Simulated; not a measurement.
# Sn8Te7Se: gaps at several levels of theory

Aim: the gap, band edges and levels at named points of Sn8Te7Se.

Computed with an electronic-structure code (DFT PBEsol, scalar-relativistic, plane waves, PAW, unless a step's input says otherwise).

That is the level of the relaxation; later steps name their own.

## 1. The starting structure

It takes space group Fm-3m (No. 225, cubic). The conventional cell has a = 12.533 Å, b = 12.533 Å, c = 12.533 Å, α = 90.00°, β = 90.00°, γ = 90.00°. Sn (site symmetry -43m) has 6 Te at 3.13 Å as nearest neighbours. Sn (site symmetry 4mm) has 1 Se at 3.13 Å and 5 Te at 3.13 Å as nearest neighbours. Se (site symmetry m-3m) has 6 Sn at 3.13 Å as nearest neighbours. Te (site symmetry mmm) has 6 Sn at 3.13 Å as nearest neighbours. Around Te (site symmetry m-3m) lie 6 Sn at 3.13 Å.

Coordinates:

```cif
data_structure
_symmetry_space_group_name_H-M 'P 1'
_symmetry_Int_Tables_number 1
_cell_length_a 8.8622
_cell_length_b 8.8622
_cell_length_c 8.8622
_cell_angle_alpha 60.000
_cell_angle_beta 60.000
_cell_angle_gamma 60.000
_cell_volume 492.16
loop_
_atom_site_label
_atom_site_type_symbol
_atom_site_fract_x
_atom_site_fract_y
_atom_site_fract_z
_atom_site_occupancy
Sn1 Sn 0.00000 0.00000 0.00000 1
Sn2 Sn 0.50000 0.00000 0.00000 1
Sn3 Sn 0.00000 0.50000 0.00000 1
Sn4 Sn 0.00000 0.00000 0.50000 1
Sn5 Sn 0.50000 0.50000 0.00000 1
Sn6 Sn 0.50000 0.00000 0.50000 1
Sn7 Sn 0.00000 0.50000 0.50000 1
Sn8 Sn 0.50000 0.50000 0.50000 1
Se1 Se 0.75000 0.75000 0.75000 1
Te1 Te 0.25000 0.75000 0.75000 1
Te2 Te 0.75000 0.25000 0.75000 1
Te3 Te 0.75000 0.75000 0.25000 1
Te4 Te 0.25000 0.25000 0.75000 1
Te5 Te 0.25000 0.75000 0.25000 1
Te6 Te 0.75000 0.25000 0.25000 1
Te7 Te 0.25000 0.25000 0.25000 1
```

## 2. A first look at the start

File input.yaml:

```yaml
crystal:
  lattice:
    - [-6.2664875, 6.2664875, 0.0]
    - [-6.2664875, 0.0, 6.2664875]
    - [0.0, 6.2664875, 6.2664875]
  atoms:
    - { symbol: Sn, position: [0.0, 0.0, 0.0] }
    - { symbol: Sn, position: [0.5, 0.0, 0.0] }
    - { symbol: Sn, position: [0.0, 0.5, 0.0] }
    - { symbol: Sn, position: [0.0, 0.0, 0.5] }
    - { symbol: Sn, position: [0.5, 0.5, 0.0] }
    - { symbol: Sn, position: [0.5, 0.0, 0.5] }
    - { symbol: Sn, position: [0.0, 0.5, 0.5] }
    - { symbol: Sn, position: [0.5, 0.5, 0.5] }
    - { symbol: Se, position: [0.75, 0.75, 0.75] }
    - { symbol: Te, position: [0.25, 0.75, 0.75] }
    - { symbol: Te, position: [0.75, 0.25, 0.75] }
    - { symbol: Te, position: [0.75, 0.75, 0.25] }
    - { symbol: Te, position: [0.25, 0.25, 0.75] }
    - { symbol: Te, position: [0.25, 0.75, 0.25] }
    - { symbol: Te, position: [0.75, 0.25, 0.25] }
    - { symbol: Te, position: [0.25, 0.25, 0.25] }
basis:
  ecutwfc: 420
kpoints:
  mp_grid: { grid: [4, 4, 4] }
hamiltonian:
  xc: pbesol
scf:
  occupations: { method: gaussian, width: 0.1 }
output:
  forces: true
  stress: true
  eigenvalues: true
```

The run is started by

```sh
$ dft run input.yaml --threads 4 --pin off --max-ram 10240MiB --backend cpu --events-out ev --progress --plain --runs-dir out
```

What it wrote (excerpt; [...] marks lines left out):

```text
[...]
SCF converged after 8 iterations
Free energy (F): -101337.586996 eV
[...]
E sigma→0 (E₀):  -101337.584785 eV
Entropy (-TS):   -0.004420 eV (-0.276 meV/atom)
Fermi energy:    9.556839 eV
[...]
--- Forces (eV/Å), atoms counted from 1 ---
  atom   1  Sn    -0.00000000     0.00000000    -0.00000000
  atom   2  Sn    -0.00000000     0.00000000    -0.40269708
  atom   3  Sn     0.00000000    -0.40269708     0.00000000
  atom   4  Sn     0.40269708     0.00000000    -0.00000000
  atom   5  Sn    -0.40269708     0.00000000     0.00000000
  atom   6  Sn     0.00000000     0.40269708     0.00000000
  atom   7  Sn    -0.00000000     0.00000000     0.40269708
  atom   8  Sn     0.00000000     0.00000000     0.00000000
[...]
--- Stress (GPa, compression-positive) ---
       -0.330620      -0.000000      -0.000000
       -0.000000      -0.330620      -0.000000
        0.000000      -0.000000      -0.330620
  P = ⅓ Tr σ = -0.3306 GPa (-3.306 kbar)
--- Band table (eV; the first three rows and the last of 8) ---
[...]
```

It took 14 s on 4 threads of Intel Xeon at 2.70GHz, shared host; peak memory 1.9 GiB.

Read-out: pressure -0.3 GPa, largest force 0.40 eV/Å, gap on this mesh 0.10 eV. By this gap the next run takes a mesh of 6×6×6 and a smearing of 0.01 eV.

## 3. Relaxing cell and atoms

Changes to input.yaml since step 2:

```diff
@@ -25,3 +25,3 @@
 kpoints:
-  mp_grid: { grid: [4, 4, 4] }
+  mp_grid: { grid: [6, 6, 6] }
 hamiltonian:
@@ -29,3 +29,3 @@
 scf:
-  occupations: { method: gaussian, width: 0.1 }
+  occupations: { method: gaussian, width: 0.01 }
 output:
@@ -34 +34,10 @@
   eigenvalues: true
+  write_density: true
+  write_potential: true
+  elf: true
+  volumetric_format: npy
+relax:
+  adjacent_minimum: "off"
+  f_tol: 0.005
+  max_steps: 80
+  cell: { stress_tol: 0.05 }
```

The run is started by

```sh
$ dft run input.yaml --threads 4 --pin off --max-ram 10240MiB --backend cpu --events-out ev --progress --plain --runs-dir out
```

What it wrote:

```text
Warning: RAYON_NUM_THREADS=4 ignored (pool sized by the plan → 4); use --threads N
Engine: dft, x86_64-unknown-linux-gnu
Pseudopotentials: kind: paw
Pseudopotential: Sn, paw, valence charge 14, recommended cutoff 420 eV (normal), Sn.paw
Pseudopotential: Se, paw, valence charge 16, recommended cutoff 420 eV (normal), Se.paw
Pseudopotential: Te, paw, valence charge 16, recommended cutoff 420 eV (normal), Te.paw
Functional definition: PBEsol
  exchange = pbesol_x
  correlation = pbesol_c
Crystal: 16 atoms, lattice volume = 492.156 Å³
Basis set: ecut = 420 eV, 9577 PW (Γ), exchange–correlation on 120×120×120 points (8 copies of the dense FFT grid, shifted against one another)
Bands: 144, of which v1, the nominal top of the filled ones, is band 120 counted from 1 (119 counted from 0)
Symmetry: 48 space group operations
Space group: Fm-3m (ITA 225), of the structure as read, at distance tolerance 7.9e-5 Å
k-points: 16 of 216
Non-local potential: Sn, projectors of the file, l = 0: 2, l = 1: 2, l = 2: 2, l = 3: 2
Non-local potential: Se, projectors of the file, l = 0: 2, l = 1: 2, l = 2: 3, l = 3: 1
Non-local potential: Te, projectors of the file, l = 0: 2, l = 1: 2, l = 2: 2, l = 3: 2
PAW form: soft (Blöchl's): semilocal exchange-correlation on the pseudo side does not see the compensation charge
PAW frozen core: Sn, regenerated for the run's functional, and the local potential with it (the file was generated under x = pbe(κ = 0.804, μ = 0.2195149727645171), c = pbe(β = 0.06672455060314922))
PAW frozen core: Se, regenerated for the run's functional, and the local potential with it (the file was generated under x = pbe(κ = 0.804, μ = 0.2195149727645171), c = pbe(β = 0.06672455060314922))
PAW frozen core: Te, regenerated for the run's functional, and the local potential with it (the file was generated under x = pbe(κ = 0.804, μ = 0.2195149727645171), c = pbe(β = 0.06672455060314922))
PAW one-centre angular grid: Sn, 590 points (default); XC on 64 Gauss nodes
PAW one-centre angular grid: Se, 590 points (default); XC on 64 Gauss nodes
PAW one-centre angular grid: Te, 590 points (default); XC on 64 Gauss nodes
Initial density: superposition of atomic densities (neutral atoms: chi_scale 0, normalization atom), corrected by the library's trained network
Initial wavefunctions: pseudopotential atomic-orbital guess
Functional: x = pbesol(κ = 0.804, μ = 0.12345679012345678), c = pbesol(β = 0.046)
SCF iter   1: F=—  HF=-101337.608625 eV  |F-HF|=—  |Δ(HF+E_count)|=         —  Δρ=2.34e-3  dr2=2.99e-2  ethr=1.77e-3  ⟨swp⟩=6.8  Hψ=9036  notcnv=0  defer=7
preconditioner: auto → Resta (q_TF=auto, 2.421 Å⁻¹)  ε∞=4.5  [insulator: Δε(μ)=0.096 eV  Ē_g=8.021 eV  σ=0.010 eV  W_gap=1.00  n_scr=112 (ndim 8)  ℏωp=15.0 eV  f_vac=0.011  D(μ)=0.00/eV (n_scr^D=0)  ε∞_Penn≈4.5]
SCF iter   2: F=—  HF=-101337.585691 eV  |F-HF|=—  |Δ(HF+E_count)|=   2.29e-2  Δρ=1.17e-3  dr2=5.82e-3  ethr=1.24e-5  ⟨swp⟩=3.0  Hψ=4183  notcnv=0  defer=270
SCF iter   3: F=—  HF=-101337.584542 eV  |F-HF|=—  |Δ(HF+E_count)|=   1.15e-3  Δρ=2.56e-4  dr2=4.62e-4  ethr=2.42e-6  ⟨swp⟩=2.0  Hψ=3993  notcnv=0  defer=270
SCF iter   4: F=—  HF=-101337.584460 eV  |F-HF|=—  |Δ(HF+E_count)|=   8.20e-5  Δρ=1.45e-4  dr2=1.33e-4  ethr=1.92e-7  ⟨swp⟩=2.0  Hψ=3952  notcnv=0  defer=270
SCF iter   5: F=—  HF=-101337.584502 eV  |F-HF|=—  |Δ(HF+E_count)|=   4.22e-5  Δρ=6.50e-5  dr2=3.11e-5  ethr=5.53e-8  ⟨swp⟩=2.0  Hψ=3953  notcnv=0  defer=270
SCF iter   6: F=—  HF=-101337.584294 eV  |F-HF|=—  |Δ(HF+E_count)|=   2.08e-4  Δρ=1.81e-5  dr2=2.44e-6  ethr=1.30e-8  ⟨swp⟩=2.0  Hψ=3953  notcnv=0  defer=270
SCF iter   7: F=—  HF=-101337.584294 eV  |F-HF|=—  |Δ(HF+E_count)|=   2.65e-7  Δρ=6.24e-6  dr2=1.49e-7  ethr=1.02e-9  ⟨swp⟩=2.0  Hψ=3954  notcnv=0  defer=270
SCF iter   8: F=-101337.584294 eV  HF=-101337.584294 eV  |F-HF|=8.91e-9  |Δ(HF+E_count)|=   7.38e-8  Δρ=1.64e-6  dr2=1.08e-8  ethr=4.17e-11  ⟨swp⟩=16.8  Hψ=20808  notcnv=0
SCF 1 converged in 8 iterations: F = -101337.584294 eV  dr2 = 1.08e-8
relax step   1: F+E_penalty+E_count = -101337.58429431 eV  Δ(F+E_penalty+E_count) = +0.000e0 eV  max|allowed force component| = 4.037e-1 eV/Å  Δτ_max = 0.0000 Å  P = -0.340 GPa  Ω = 492.156 Å³  (8 SCF iters, dr2 threshold 1.00e-7 eV, accepted)
[... 15 lines left out ...]
relax step   2: F+E_penalty+E_count = -101337.62221774 eV  Δ(F+E_penalty+E_count) = -3.792e-2 eV  max|allowed force component| = 3.300e-1 eV/Å  Δτ_max = 0.1325 Å  P = +0.177 GPa  Ω = 486.139 Å³  energy of the carried Pulay correction = +1.126e-3 eV  (7 SCF iters, dr2 threshold 1.60e-6 eV, accepted)
[... 11 lines left out ...]
relax step   3: F+E_penalty+E_count = -101337.67870099 eV  Δ(F+E_penalty+E_count) = -5.648e-2 eV  max|allowed force component| = 4.194e-2 eV/Å  Δτ_max = 0.0509 Å  P = +0.148 GPa  Ω = 486.250 Å³  energy of the carried Pulay correction = +1.105e-3 eV  (6 SCF iters, dr2 threshold 1.60e-6 eV, accepted)
[... 9 lines left out ...]
relax step   4: F+E_penalty+E_count = -101337.68004841 eV  Δ(F+E_penalty+E_count) = -1.347e-3 eV  max|allowed force component| = 1.513e-3 eV/Å  Δτ_max = 0.0073 Å  P = -0.006 GPa  Ω = 487.824 Å³  energy of the carried Pulay correction = +8.093e-4 eV  (5 SCF iters, dr2 threshold 1.10e-7 eV, accepted)
[... 10 lines left out ...]
relax step   5: F+E_penalty+E_count = -101337.67922494 eV  Δ(F+E_penalty+E_count) = +8.235e-4 eV  max|allowed force component| = 1.510e-3 eV/Å  Δτ_max = 0.0000 Å  P = -0.006 GPa  Ω = 487.824 Å³  stress off target by 6.13e-3 GPa  SCF on the basis re-selected at this cell (its energy is not comparable with the rows above)  (6 SCF iters)
basis re-selected at this cell: Δ(F+E_penalty+E_count) = +8.235e-4 eV, ΔP = -0.000 GPa vs the last step (what re-selecting the basis moved, of the pressure what is left beyond the Pulay correction that the steps carried, after the strain that the cell walked since its last selection, with what the two solves' SCF thresholds leave and, on support functions, any second-order correction that the steps lacked; it is no measure of the basis error at this ecutwfc). This SCF's stress stands 6.13e-3 GPa from its target on what of the cell is left free (relax.cell.stress_tol is 5.00e-2 GPa) and its largest allowed force component is 1.51e-3 eV/Å (relax.f_tol is 5.00e-3 eV/Å): within both
SCF converged after 6 iterations
Free energy (F): -101337.679225 eV
Harris-Foulkes:  -101337.679225 eV  (|F-HF|=0.00e0)
Internal energy: -101337.679225 eV  (E = F + TS)
E sigma→0 (E₀):  -101337.679225 eV
Fermi energy:    9.683383 eV
--- Per-component energies (eV) ---
  E_band       = -2946.816709
  E_kinetic    = 2872.516486
  E_local      = -18352.844248  (includes V_loc(G=0)·N_el)
  E_nonlocal   = -2995.018077
  E_hartree    = 11189.938697
  E_xc         = -4008.868311
  E_vxc        = -1610.154600  (∫ρ·V_xc dr)
  E_paw        = -66456.788021  (= ΣΔE_a)
  E_vpaw       = -5241.192055  (= ΣTr[D̂ρ^β])
  E_aug_tail   = -0.001769  (compensation charges beyond the density's cutoff)
  E_ewald      = -23592.524857
  E_core_change = 5.910875  (= ΣΔE_core)
  E_smearing   = -0.000000  (= −TS)
  E_closure    = 0.000000  (closes the sum)
  Σ components = -101337.679225   (vs F -101337.679225, Δ=0.00e0)
--- Forces (eV/Å), atoms counted from 1 ---
  atom   1  Sn     0.00000000     0.00000000    -0.00000000
  atom   2  Sn     0.00000000    -0.00000000     0.00151011
  atom   3  Sn     0.00000000     0.00151011    -0.00000000
  atom   4  Sn    -0.00151011    -0.00000000    -0.00000000
  atom   5  Sn     0.00151011     0.00000000     0.00000000
  atom   6  Sn    -0.00000000    -0.00151011     0.00000000
  atom   7  Sn    -0.00000000     0.00000000    -0.00151011
  atom   8  Sn    -0.00000000    -0.00000000    -0.00000000
  atom   9  Se     0.00000000     0.00000000    -0.00000000
  atom  10  Te    -0.00000000    -0.00000000    -0.00000000
  atom  11  Te    -0.00000000    -0.00000000    -0.00000000
  atom  12  Te    -0.00000000     0.00000000    -0.00000000
  atom  13  Te    -0.00000000    -0.00000000     0.00000000
  atom  14  Te    -0.00000000    -0.00000000     0.00000000
  atom  15  Te    -0.00000000     0.00000000    -0.00000000
  atom  16  Te    -0.00000000    -0.00000000    -0.00000000
  max |Σ_I F_I| component: 1.45e-19 eV/Å
--- Stress (GPa, compression-positive) ---
       -0.006131      -0.000000      -0.000000
       -0.000000      -0.006131       0.000000
       -0.000000       0.000000      -0.006131
  P = ⅓ Tr σ = -0.0061 GPa (-0.061 kbar)
--- Band table (eV; the first three rows and the last of 16) ---
  k-point 0: bands = ["-38.3943", "-38.3943", "-38.3930", "-38.3930", "-38.3930", "-27.4177", "-27.4171", "-27.4171", "-27.4171", "-27.4171", "-27.4171", "-27.4141", "-27.4141", "-27.4137", "-27.4137", "-27.4137", "-27.4135", "-27.4135", "-27.4135", "-27.4132", "-27.4124", "-27.4124", "-27.4124", "-27.4047", "-27.4043", "-27.4043", "-27.4043", "-27.4042", "-27.4042", "-27.4036", "-27.4036", "-27.4036", "-27.4027", "-27.4027", "-27.4027", "-27.2935", "-27.2935", "-27.2897", "-27.2897", "-27.2897", "-12.1996", "-12.1990", "-12.1990", "-12.1899", "-12.1899", "-12.1899", "-12.1853", "-12.1853", "-12.1853", "-12.1791", "-12.1791", "-12.1791", "-12.1783", "-12.1783", "-12.1773", "-12.1737", "-12.1726", "-12.1726", "-12.1726", "-12.1724", "-12.1724", "-12.1714", "-12.1714", "-12.1714", "-12.1683", "-12.1683", "-12.1683", "-12.1639", "-12.1639", "-12.1639", "-12.1590", "-12.1590", "-12.1587", "-12.1587", "-12.1439", "-12.1439", "-12.1439", "-12.1423", "-12.1423", "-12.1423", "-3.7530", "-2.9110", "-1.9996", "-1.9996", "-1.9996", "-1.6707", "-1.6707", "-1.5955", "1.1692", "1.2516", "1.2516", "1.2516", "3.0551", "3.2084", "3.2084", "3.9544", "3.9544", "3.9544", "4.8744", "5.8102", "5.8102", "5.8102", "5.8393", "5.8393", "5.8393", "7.3522", "7.3522", "7.3522", "7.8077", "7.8077", "7.8144", "7.8144", "7.8144", "7.8175", "7.8175", "7.8175", "9.2535", "9.6422", "9.6422", "9.6422", "9.7582", "9.7582", "9.7582", "9.8255", "10.0001", "10.0001", "10.0001", "10.0048", "10.0048", "10.0048", "10.1837", "10.1837", "11.7717", "11.7717", "11.7717", "13.0567", "13.0567", "13.0567", "14.4007", "14.4007", "14.4007", "14.4528", "14.4528", "14.4528"]
[... 3 lines left out ...]
--- Relaxed structure (4 steps of the walk, 4 accepted, 1 SCFs on fresh bases) ---
  F+E_penalty+E_count = -101337.67922494 eV   max|allowed force component| = 1.510e-3 eV/Å   (the final SCF, on the basis selected at the relaxed cell)
  cell:  # Å, volume = 487.8243 Å³
    - [-6.248049848944326, 6.248049848944326, 2.5801259323117333e-34]
    - [-6.248049848944326, 2.23659294253488e-34, 6.248049848944326]
    - [2.6273012044617884e-35, 6.248049848944326, 6.248049848944326]
  atoms:
    - { symbol: Sn, position: [-4.325398289254975e-20, 1.2976194867764918e-19, 8.650796578509905e-20] }
    - { symbol: Sn, position: [0.5059280585391535, -0.005928058539153501, -0.005928058539153501] }
    - { symbol: Sn, position: [-0.0059280585391535134, 0.5059280585391535, -0.0059280585391535134] }
    - { symbol: Sn, position: [-0.0059280585391535134, -0.0059280585391535134, 0.5059280585391535] }
    - { symbol: Sn, position: [0.5059280585391535, 0.5059280585391535, -0.005928058539153458] }
    - { symbol: Sn, position: [0.5059280585391535, -0.005928058539153458, 0.5059280585391535] }
    - { symbol: Sn, position: [-0.005928058539153458, 0.5059280585391535, 0.5059280585391535] }
    - { symbol: Sn, position: [0.5, 0.5, 0.5] }
    - { symbol: Se, position: [0.75, 0.75, 0.75] }
    - { symbol: Te, position: [0.25, 0.75, 0.75] }
    - { symbol: Te, position: [0.75, 0.25, 0.75] }
    - { symbol: Te, position: [0.75, 0.75, 0.25] }
    - { symbol: Te, position: [0.25, 0.25, 0.75] }
    - { symbol: Te, position: [0.25, 0.75, 0.25] }
    - { symbol: Te, position: [0.75, 0.25, 0.25] }
    - { symbol: Te, position: [0.25, 0.25, 0.25] }
```

It took 2.4 min on 4 threads of Intel Xeon at 2.70GHz, shared host; peak memory 2.3 GiB.

The steps of the relaxation:

| step | E - E(step 1) (eV/cell) | largest force component (eV/Å) | pressure (GPa) | volume (Å³) |
| --- | --- | --- | --- | --- |
| 1 | 0.0000 | 0.4037 | -0.34 | 492.16 |
| 2 | -0.0379 | 0.3300 | 0.18 | 486.14 |
| 3 | -0.0944 | 0.0419 | 0.15 | 486.25 |
| 4 | -0.0958 | 0.0015 | -0.01 | 487.82 |
| 5 | -0.0949 | 0.0015 | -0.01 | 487.82 |

Step 1 is the start. Step 5 repeats the geometry before it on a plane-wave basis chosen anew for that cell, so its energy need not be comparable with the rows above.

|  | before | after | change |
| --- | --- | --- | --- |
| a (Å) | 8.862 | 8.836 | -0.3 % |
| b (Å) | 8.862 | 8.836 | -0.3 % |
| c (Å) | 8.862 | 8.836 | -0.3 % |
| volume (Å³/atom) | 30.76 | 30.49 | -0.9 % |
| shortest distance (Å) | 3.133 | 3.050 | -2.7 % |
| space group (0.01 Å) | Fm-3m | Fm-3m | same |

Forces and stress were held to the start's 48 operations: a distortion of lower symmetry was not tested.

Density in a lattice plane of the grid's cell (edges 8.84 and 8.84 Å, at 0.750 of the third edge), which holds Se and Te.

Values in e/Å³, 12 rows by 12 columns:
```
 0.07  0.17  0.29  0.18  0.07  0.06  0.06  0.14  0.25  0.14  0.06  0.06
 0.07  0.29  1.76  2.09  0.30  0.07  0.06  0.24  1.35  1.65  0.26  0.06
 0.05  0.18  2.12 16.20  1.76  0.18  0.06  0.14  1.39 37.59  1.65  0.14
 0.06  0.07  0.30  1.78  1.68  0.29  0.07  0.06  0.24  1.39  1.35  0.25
 0.06  0.06  0.07  0.18  0.29  0.17  0.07  0.05  0.06  0.14  0.24  0.14
 0.06  0.07  0.07  0.06  0.07  0.07  0.06  0.07  0.07  0.06  0.06  0.06
 0.07  0.17  0.29  0.18  0.07  0.05  0.07  0.17  0.29  0.18  0.07  0.06
 0.07  0.29  1.72  1.78  0.29  0.07  0.07  0.29  1.68  1.76  0.30  0.07
 0.06  0.18  2.09 16.20  1.78  0.18  0.06  0.18  1.78 16.20  2.09  0.18
 0.07  0.07  0.30  2.09  1.72  0.29  0.07  0.07  0.30  2.12  1.76  0.29
 0.07  0.05  0.07  0.18  0.29  0.17  0.07  0.06  0.07  0.18  0.29  0.17
 0.06  0.07  0.07  0.06  0.07  0.07  0.06  0.06  0.06  0.05  0.07  0.07
```
Columns run along the first of these edges and rows up along the second, over one cell in 12 and 12 even steps from the bottom left corner. Atoms in the plane (fractional): Se at (0.75, 0.75), Te at (0.25, 0.75), Te at (0.75, 0.25), Te at (0.25, 0.25).

ELF in the same plane.

Ten even steps from '0' (0.02) to '9' (0.79):
```
124564210110013443100110
147777752111136888741111
257655677310137999996211
147630146731027995699620
026740204762015995159951
013764003674102699669972
101377655675211269999973
111125777774211114789863
001101356642101100134431
011211011211011211001110
124564310110124565311110
247777752111147777752111
157655677310257655677311
147630146731147630046730
026740204762026740204762
103764103674113764103674
101377655675211377655675
111125777774211125777774
101101246542101101345542
011211011211001110011211
```
Columns run along the first of these edges and rows up along the second, over one cell in 24 and 20 even steps from the bottom left corner. Atoms in the plane (fractional): Se at (0.75, 0.75), Te at (0.25, 0.75), Te at (0.75, 0.25), Te at (0.25, 0.25).

Both are smooth fields of the valence electrons: close to the nuclei they are not physical.

The highest ELF values outside the cores: 0.79 in the shell around Se, 0.8 Å from Se; 0.66 beside Te, off the lines to its neighbours, 1.3 Å from Te; 0.65 on the Te–Sn line, 1.3 Å from Te.

[end of part 1 of 2]
